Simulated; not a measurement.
**BeSb2 (element-swapped structure): how the settings move a single-point run**

How sensitive is a single-point run of BeSb2 (element-swapped structure) to its settings? A reference run comes first, then four runs with altered input.

Computed with an electronic-structure code (reference: DFT PBE, plane waves, PAW, scalar-relativistic, no spin polarisation, unless a step's input says otherwise).

### 1 The system as given

The structure is triclinic, space group P1 (No. 1). The conventional cell has a = 5.350 Å, b = 5.363 Å, c = 6.155 Å, α = 114.55°, β = 114.50°, γ = 90.38°. Sb (site symmetry 1) is surrounded by 2 Be at 2.12 Å. Sb (site symmetry 1) is surrounded by 2 Be at 2.17 to 2.42 Å. Sb (site symmetry 1) has 2 Be at 2.21 to 2.28 Å as nearest neighbours. Sb (site symmetry 1) has 1 Be at 1.80 Å as nearest neighbours. Around Be (site symmetry 1) lie 1 Sb at 1.80 Å. Around Be (site symmetry 1) lie 4 Sb at 2.12 to 2.22 Å and 1 Be at 2.42 Å.

Coordinates:

```xyz
6
Lattice="-0.0181 -0.0563 5.3501 5.3626 -0.0571 -0.0182 2.6370 4.9756 -2.7369" Properties=species:S:1:pos:R:3 pbc="T T T"
Sb    1.2539    1.0658    0.1835
Sb    6.8608    3.6696    2.5152
Sb    3.8516    3.5612    0.0846
Sb    4.4015    1.2415    2.5139
Be    5.3835    0.0493    1.5974
Be    0.0891    0.0505    4.0336
```

### 2 The reference run

input.yaml reads:

```yaml
crystal:
  lattice:
    - [-0.01808367, -0.05627304, 5.35009611]
    - [5.36262956, -0.05710221, -0.01816767]
    - [2.63701237, 4.97559382, -2.73694889]
  atoms:
    - { symbol: Sb, position: [0.145901, 0.127449, 0.217322] }
    - { symbol: Sb, position: [0.860827, 0.909686, 0.757698] }
    - { symbol: Sb, position: [0.387576, 0.363372, 0.724293] }
    - { symbol: Sb, position: [0.607461, 0.692824, 0.264346] }
    - { symbol: Be, position: [0.314674, 0.99273, 0.024865] }
    - { symbol: Be, position: [0.763638, 0.009895, 0.018902] }
kpoints:
  mp_grid: { grid: [4, 4, 4], shift: [0.0, 0.5, 0.0] }
magnetization:
  spin_polarized: false
scf:
  occupations: { method: gaussian, width: 0.1525 }
hamiltonian:
  pseudopotentials: { kind: paw }
  xc: pbe
basis:
  ecutwfc: 420
output:
  forces: true
  stress: true
  eigenvalues: true
  write_density: true
  write_potential: true
  elf: true
  volumetric_format: npy
```

On the command line:

```console
> dft run input.yaml --threads 1 --pin off --max-ram 2560MiB --backend cpu --events-out ev --progress --plain --runs-dir out
```

Output, shortened:

```text
Warning: RAYON_NUM_THREADS=1 ignored (pool sized by the plan → 1); use --threads N
[...]
Pseudopotentials: kind: paw
Pseudopotential: Sb, paw, valence charge 15, recommended cutoff 420 eV (normal), Sb.paw
Pseudopotential: Be, paw, valence charge 2, recommended cutoff 420 eV (normal), Be.paw
Functional definition: PBE
[...]
Crystal: 6 atoms, lattice volume = 142.731 Å³
Basis set: ecut = 420 eV, 2783 PW (Γ), exchange–correlation on 72×72×90 points (8 copies of the dense FFT grid, shifted against one another)
Bands: 39, of which v1, the nominal top of the filled ones, is band 32 counted from 1 (31 counted from 0)
Symmetry: 1 space group operations
Space group: P1 (ITA 1), of the structure as read, at distance tolerance 5.2e-5 Å
k-points: 32 of 64 (time reversal used)
[...]
SCF iter   1: F=—  HF=-26116.492257 eV  |F-HF|=—  |Δ(HF+E_count)|=         —  Δρ=3.23e-3  dr2=2.49e-2  ethr=1.77e-3  ⟨swp⟩=8.9  Hψ=5993  notcnv=0
[...]
SCF iter   8: F=-26116.488828 eV  HF=-26116.488828 eV  |F-HF|=2.76e-10  |Δ(HF+E_count)|=   3.94e-8  Δρ=1.88e-6  dr2=1.09e-8  ethr=1.56e-10  ⟨swp⟩=14.2  Hψ=8560  notcnv=0
[...]
SCF converged after 8 iterations
Free energy (F): -26116.488828 eV
[...]
E sigma→0 (E₀):  -26116.468122 eV
Entropy (-TS):   -0.041412 eV (-6.902 meV/atom)
Fermi energy:    8.637520 eV
[...]
--- Forces (eV/Å), atoms counted from 1 ---
  atom   1  Sb     3.85250199     2.62135083     0.17442829
  atom   2  Sb    -1.77245669    -1.51506641     0.91884575
  atom   3  Sb     1.57716011    -2.27892603    -0.15905568
  atom   4  Sb    -7.31069082     8.78940645     4.35301987
  atom   5  Be     4.09459153    -7.81805373    -3.50755780
  atom   6  Be    -0.44113979     0.20129901    -1.77967365
[...]
--- Stress (GPa, compression-positive) ---
       14.625436      -6.907729      -6.128395
       -6.907730      18.604253       4.761098
       -6.128394       4.761098      16.163557
  P = ⅓ Tr σ = 16.4644 GPa (164.644 kbar)
--- Band table (eV; the first three rows and the last of 32) ---
[...]
```

Run time: 11 s. Hardware: 1 thread of Intel Xeon 6975P-C (Granite Rapids), shared host; peak memory 0.48 GiB.

### 3 Changing settings: mp_grid.shift [0.5, 0.5, 0.5]

input.yaml: that of step 2 with these lines changed.

```diff
@@ -13,3 +13,3 @@
 kpoints:
-  mp_grid: { grid: [4, 4, 4], shift: [0.0, 0.5, 0.0] }
+  mp_grid: { grid: [4, 4, 4], shift: [0.5, 0.5, 0.5] }
 magnetization:
```

On the command line:

```console
> dft run input.yaml --threads 1 --pin off --max-ram 2560MiB --backend cpu --events-out ev --progress --plain --runs-dir out
```

Output, shortened:

```text
Warning: RAYON_NUM_THREADS=1 ignored (pool sized by the plan → 1); use --threads N
[...]
Pseudopotentials: kind: paw
Pseudopotential: Sb, paw, valence charge 15, recommended cutoff 420 eV (normal), Sb.paw
Pseudopotential: Be, paw, valence charge 2, recommended cutoff 420 eV (normal), Be.paw
Functional definition: PBE
[...]
Crystal: 6 atoms, lattice volume = 142.731 Å³
Basis set: ecut = 420 eV, 2783 PW (Γ), exchange–correlation on 72×72×90 points (8 copies of the dense FFT grid, shifted against one another)
Bands: 39, of which v1, the nominal top of the filled ones, is band 32 counted from 1 (31 counted from 0)
Symmetry: 1 space group operations
Space group: P1 (ITA 1), of the structure as read, at distance tolerance 5.2e-5 Å
k-points: 32 of 64 (time reversal used)
[...]
SCF iter   1: F=—  HF=-26116.492163 eV  |F-HF|=—  |Δ(HF+E_count)|=         —  Δρ=3.49e-3  dr2=2.74e-2  ethr=1.77e-3  ⟨swp⟩=8.8  Hψ=5974  notcnv=0
[...]
SCF iter   8: F=-26116.487968 eV  HF=-26116.487968 eV  |F-HF|=6.77e-10  |Δ(HF+E_count)|=   5.33e-8  Δρ=1.96e-6  dr2=1.03e-8  ethr=1.56e-10  ⟨swp⟩=14.3  Hψ=8510  notcnv=0
[...]
SCF converged after 8 iterations
Free energy (F): -26116.487968 eV
[...]
E sigma→0 (E₀):  -26116.463589 eV
Entropy (-TS):   -0.048757 eV (-8.126 meV/atom)
Fermi energy:    8.699539 eV
[...]
--- Forces (eV/Å), atoms counted from 1 ---
  atom   1  Sb     3.80573440     2.64616265     0.13846456
  atom   2  Sb    -1.69337424    -1.54588641     0.92486631
  atom   3  Sb     1.67795662    -2.23258422    -0.16822598
  atom   4  Sb    -7.36460745     8.75416218     4.33275054
  atom   5  Be     3.98225339    -7.79451285    -3.49757082
  atom   6  Be    -0.40798523     0.17266775    -1.73027792
[...]
--- Stress (GPa, compression-positive) ---
       14.803790      -6.819392      -6.043893
       -6.819392      19.619231       4.725323
       -6.043892       4.725323      14.889529
  P = ⅓ Tr σ = 16.4375 GPa (164.375 kbar)
--- Band table (eV; the first three rows and the last of 32) ---
[...]
```

Wall time 11 s (1 thread of Intel Xeon 6975P-C (Granite Rapids), shared host); peak memory 0.45 GiB.

Changing the k-point mesh hardly moves the energy: +0.1 meV/atom.

### 4 Changed: scf.algorithm direct_min, n_extra_bands 2

input.yaml: that of step 2 with these lines changed.

```diff
@@ -18,2 +18,4 @@
   occupations: { method: gaussian, width: 0.1525 }
+  algorithm: direct_min
+  n_extra_bands: 2
 hamiltonian:
@@ -27,5 +29 @@
   eigenvalues: true
-  write_density: true
-  write_potential: true
-  elf: true
-  volumetric_format: npy
```

On the command line:

```console
> dft run input.yaml --threads 1 --pin off --max-ram 2560MiB --backend cpu --events-out ev --progress --plain --runs-dir out
```

Output, shortened:

```text
Warning: RAYON_NUM_THREADS=1 ignored (pool sized by the plan → 1); use --threads N
scf.n_extra_bands = 2 over 32 filled bands (N_el = 64.0): the run solves 34 bands
[...]
Pseudopotentials: kind: paw
Pseudopotential: Sb, paw, valence charge 15, recommended cutoff 420 eV (normal), Sb.paw
Pseudopotential: Be, paw, valence charge 2, recommended cutoff 420 eV (normal), Be.paw
Functional definition: PBE
[...]
Crystal: 6 atoms, lattice volume = 142.731 Å³
Basis set: ecut = 420 eV, 2783 PW (Γ), exchange–correlation on 72×72×90 points (8 copies of the dense FFT grid, shifted against one another)
Bands: 34, of which v1, the nominal top of the filled ones, is band 32 counted from 1 (31 counted from 0)
Symmetry: 1 space group operations
Space group: P1 (ITA 1), of the structure as read, at distance tolerance 5.2e-5 Å
k-points: 32 of 64 (time reversal used)
[...]
SCF converged after 7 iterations
Stability not checked: this state was not tested for a lower state beside it, because a direct minimisation reached the state, and no test of it is asked (direct_minimisation; see scf.lower_state_search)
Free energy (F): -26116.488828 eV
[...]
E sigma→0 (E₀):  -26116.468122 eV
Entropy (-TS):   -0.041412 eV (-6.902 meV/atom)
Fermi energy:    8.637521 eV
[...]
--- Forces (eV/Å), atoms counted from 1 ---
  atom   1  Sb     3.85250478     2.62135024     0.17442024
  atom   2  Sb    -1.77247011    -1.51507461     0.91885636
  atom   3  Sb     1.57715633    -2.27893238    -0.15905739
  atom   4  Sb    -7.31070689     8.78943219     4.35301421
  atom   5  Be     4.09468079    -7.81801553    -3.50763156
  atom   6  Be    -0.44107167     0.20126404    -1.77960569
[...]
--- Stress (GPa, compression-positive) ---
       14.625476      -6.907757      -6.128405
       -6.907757      18.604298       4.761077
       -6.128404       4.761077      16.163541
  P = ⅓ Tr σ = 16.4644 GPa (164.644 kbar)
--- Band table (eV; the first three rows and the last of 32) ---
[...]
```

Run time: 23 s. Hardware: 1 thread of Intel Xeon 6975P-C (Granite Rapids), shared host; peak memory 0.6 GiB.

With the changed solver and band count the energy agrees within 0.5 meV/atom.

### 5 Variant: mixing.algorithm anderson, mixing.beta 0.05

input.yaml: that of step 2 with these lines changed.

```diff
@@ -18,2 +18,3 @@
   occupations: { method: gaussian, width: 0.1525 }
+  mixing: { algorithm: anderson, beta: 0.05 }
 hamiltonian:
@@ -27,5 +28 @@
   eigenvalues: true
-  write_density: true
-  write_potential: true
-  elf: true
-  volumetric_format: npy
```

On the command line:

```console
> dft run input.yaml --threads 1 --pin off --max-ram 2560MiB --backend cpu --events-out ev --progress --plain --runs-dir out
```

Output, shortened:

```text
Warning: RAYON_NUM_THREADS=1 ignored (pool sized by the plan → 1); use --threads N
[...]
Pseudopotentials: kind: paw
Pseudopotential: Sb, paw, valence charge 15, recommended cutoff 420 eV (normal), Sb.paw
Pseudopotential: Be, paw, valence charge 2, recommended cutoff 420 eV (normal), Be.paw
Functional definition: PBE
[...]
Crystal: 6 atoms, lattice volume = 142.731 Å³
Basis set: ecut = 420 eV, 2783 PW (Γ), exchange–correlation on 72×72×90 points (8 copies of the dense FFT grid, shifted against one another)
Bands: 39, of which v1, the nominal top of the filled ones, is band 32 counted from 1 (31 counted from 0)
Symmetry: 1 space group operations
Space group: P1 (ITA 1), of the structure as read, at distance tolerance 5.2e-5 Å
k-points: 32 of 64 (time reversal used)
[...]
SCF converged after 13 iterations
Stability not checked: this state was not tested for a lower state beside it, because the mixer in use, unlike msr1, does not test its closes by its own steps (another_mixer; see scf.mixing.algorithm and scf.lower_state_search)
Free energy (F): -26116.488828 eV
[...]
E sigma→0 (E₀):  -26116.468122 eV
Entropy (-TS):   -0.041412 eV (-6.902 meV/atom)
Fermi energy:    8.637504 eV
[...]
--- Forces (eV/Å), atoms counted from 1 ---
  atom   1  Sb     3.85249732     2.62136627     0.17444837
  atom   2  Sb    -1.77245719    -1.51506113     0.91886190
  atom   3  Sb     1.57713950    -2.27888768    -0.15905988
  atom   4  Sb    -7.31068536     8.78941809     4.35299418
  atom   5  Be     4.09458865    -7.81806468    -3.50756726
  atom   6  Be    -0.44111480     0.20122645    -1.77968914
[...]
--- Stress (GPa, compression-positive) ---
       14.625506      -6.907660      -6.128350
       -6.907659      18.604354       4.761040
       -6.128353       4.761045      16.163663
  P = ⅓ Tr σ = 16.4645 GPa (164.645 kbar)
--- Band table (eV; the first three rows and the last of 32) ---
[...]
```

Wall time 11 s (1 thread of Intel Xeon 6975P-C (Granite Rapids), shared host); peak memory 0.45 GiB.

With the changed mixing the energy agrees within 0.5 meV/atom.

### 6 Changing settings: scf.algorithm density_mixing

input.yaml: that of step 2 with these lines changed.

```diff
@@ -18,2 +18,3 @@
   occupations: { method: gaussian, width: 0.1525 }
+  algorithm: density_mixing
 hamiltonian:
@@ -27,5 +28 @@
   eigenvalues: true
-  write_density: true
-  write_potential: true
-  elf: true
-  volumetric_format: npy
```

On the command line:

```console
> dft run input.yaml --threads 1 --pin off --max-ram 2560MiB --backend cpu --events-out ev --progress --plain --runs-dir out
```

Output, shortened:

```text
Warning: RAYON_NUM_THREADS=1 ignored (pool sized by the plan → 1); use --threads N
[...]
Pseudopotentials: kind: paw
Pseudopotential: Sb, paw, valence charge 15, recommended cutoff 420 eV (normal), Sb.paw
Pseudopotential: Be, paw, valence charge 2, recommended cutoff 420 eV (normal), Be.paw
Functional definition: PBE
[...]
Crystal: 6 atoms, lattice volume = 142.731 Å³
Basis set: ecut = 420 eV, 2783 PW (Γ), exchange–correlation on 72×72×90 points (8 copies of the dense FFT grid, shifted against one another)
Bands: 39, of which v1, the nominal top of the filled ones, is band 32 counted from 1 (31 counted from 0)
Symmetry: 1 space group operations
Space group: P1 (ITA 1), of the structure as read, at distance tolerance 5.2e-5 Å
k-points: 32 of 64 (time reversal used)
[...]
SCF iter   1: F=—  HF=-26116.492257 eV  |F-HF|=—  |Δ(HF+E_count)|=         —  Δρ=3.23e-3  dr2=2.49e-2  ethr=1.77e-3  ⟨swp⟩=8.9  Hψ=5993  notcnv=0
[...]
SCF iter   8: F=-26116.488828 eV  HF=-26116.488828 eV  |F-HF|=2.84e-10  |Δ(HF+E_count)|=   3.94e-8  Δρ=1.88e-6  dr2=1.09e-8  ethr=1.56e-10  ⟨swp⟩=10.3  Hψ=5042  notcnv=0
[...]
SCF converged after 8 iterations
Free energy (F): -26116.488828 eV
[...]
E sigma→0 (E₀):  -26116.468122 eV
Entropy (-TS):   -0.041412 eV (-6.902 meV/atom)
Fermi energy:    8.637520 eV
[...]
--- Forces (eV/Å), atoms counted from 1 ---
  atom   1  Sb     3.85250255     2.62135263     0.17442724
  atom   2  Sb    -1.77245741    -1.51506905     0.91884603
  atom   3  Sb     1.57716011    -2.27892660    -0.15905412
  atom   4  Sb    -7.31068971     8.78940566     4.35301772
  atom   5  Be     4.09459126    -7.81805344    -3.50755765
  atom   6  Be    -0.44113975     0.20129887    -1.77967368
[...]
--- Stress (GPa, compression-positive) ---
       14.625436      -6.907729      -6.128394
       -6.907729      18.604255       4.761098
       -6.128393       4.761098      16.163558
  P = ⅓ Tr σ = 16.4644 GPa (164.644 kbar)
--- Band table (eV; the first three rows and the last of 32) ---
[...]
```

It took 8.1 s on 1 thread of Intel Xeon 6975P-C (Granite Rapids), shared host; peak memory 0.47 GiB.

Energy and cycle count are those of the reference, so the change (solver) left the result and the number of cycles as they were.

### 7 Comparison

```tsv
run	ending	energy change	pressure (GPa)	gap (eV)	force (eV/Å)	cycles	time
reference	converged	0	16.5	0.00	12.23	8	11 s
1: mp_grid.shift [0.5, 0.5, 0.5]	converged	+0.1 meV/atom	16.4	0.00	12.23	8	11 s
2: scf.algorithm direct_min, n_extra_bands 2	converged	0.0 meV/atom	16.5	0.00	12.23	7	23 s
3: mixing.algorithm anderson, mixing.beta 0.05	converged	0.0 meV/atom	16.5	0.00	12.23	13	11 s
4: scf.algorithm density_mixing	converged	0.0 meV/atom	16.5	0.00	12.23	8	8.1 s
```

Times don't compare one to one where runs were asked for different outputs or read a saved state (see the inputs); cycles may leave out searches for a lower state.

Residual by cycle in the longest SCF loop of each run; runs are numbered as in the table. The quantity is the density residual dr2, in eV.

```tsv
cycle	reference	run 1	run 2	run 3	run 4
1	0.0249	0.0274	0.0259	0.0249	0.0249
2	0.011	0.0117	0.0191	0.0246	0.011
3	5.5e-4	5.2e-4	0.00142	0.023	5.5e-4
4	1.3e-4	1.2e-4	4.8e-5	0.00125	1.3e-4
5	1.2e-5	1.1e-5	2.4e-6	0.00118	1.2e-5
6	1.7e-6	1.6e-6	1.2e-7	1.5e-4	1.7e-6
8	1.1e-8	1.0e-8	-	1.6e-5	1.1e-8
9	-	-	-	1.2e-5	-
10	-	-	-	1.1e-6	-
11	-	-	-	9.9e-7	-
12	-	-	-	1.1e-7	-
13	-	-	-	9.5e-8	-
```

**Reading.** Of the converged runs whose energies compare with the reference's, «mp_grid.shift [0.5, 0.5, 0.5]» moves the energy most (+0.1 meV/atom). The pressure spans 16.4 to 16.5 GPa over the reference and the converged variants. The structure is not at rest: the sound run finds 16 GPa, so these are no properties of the relaxed crystal. 

The reference has limits of its own: the structure is made up and not relaxed.
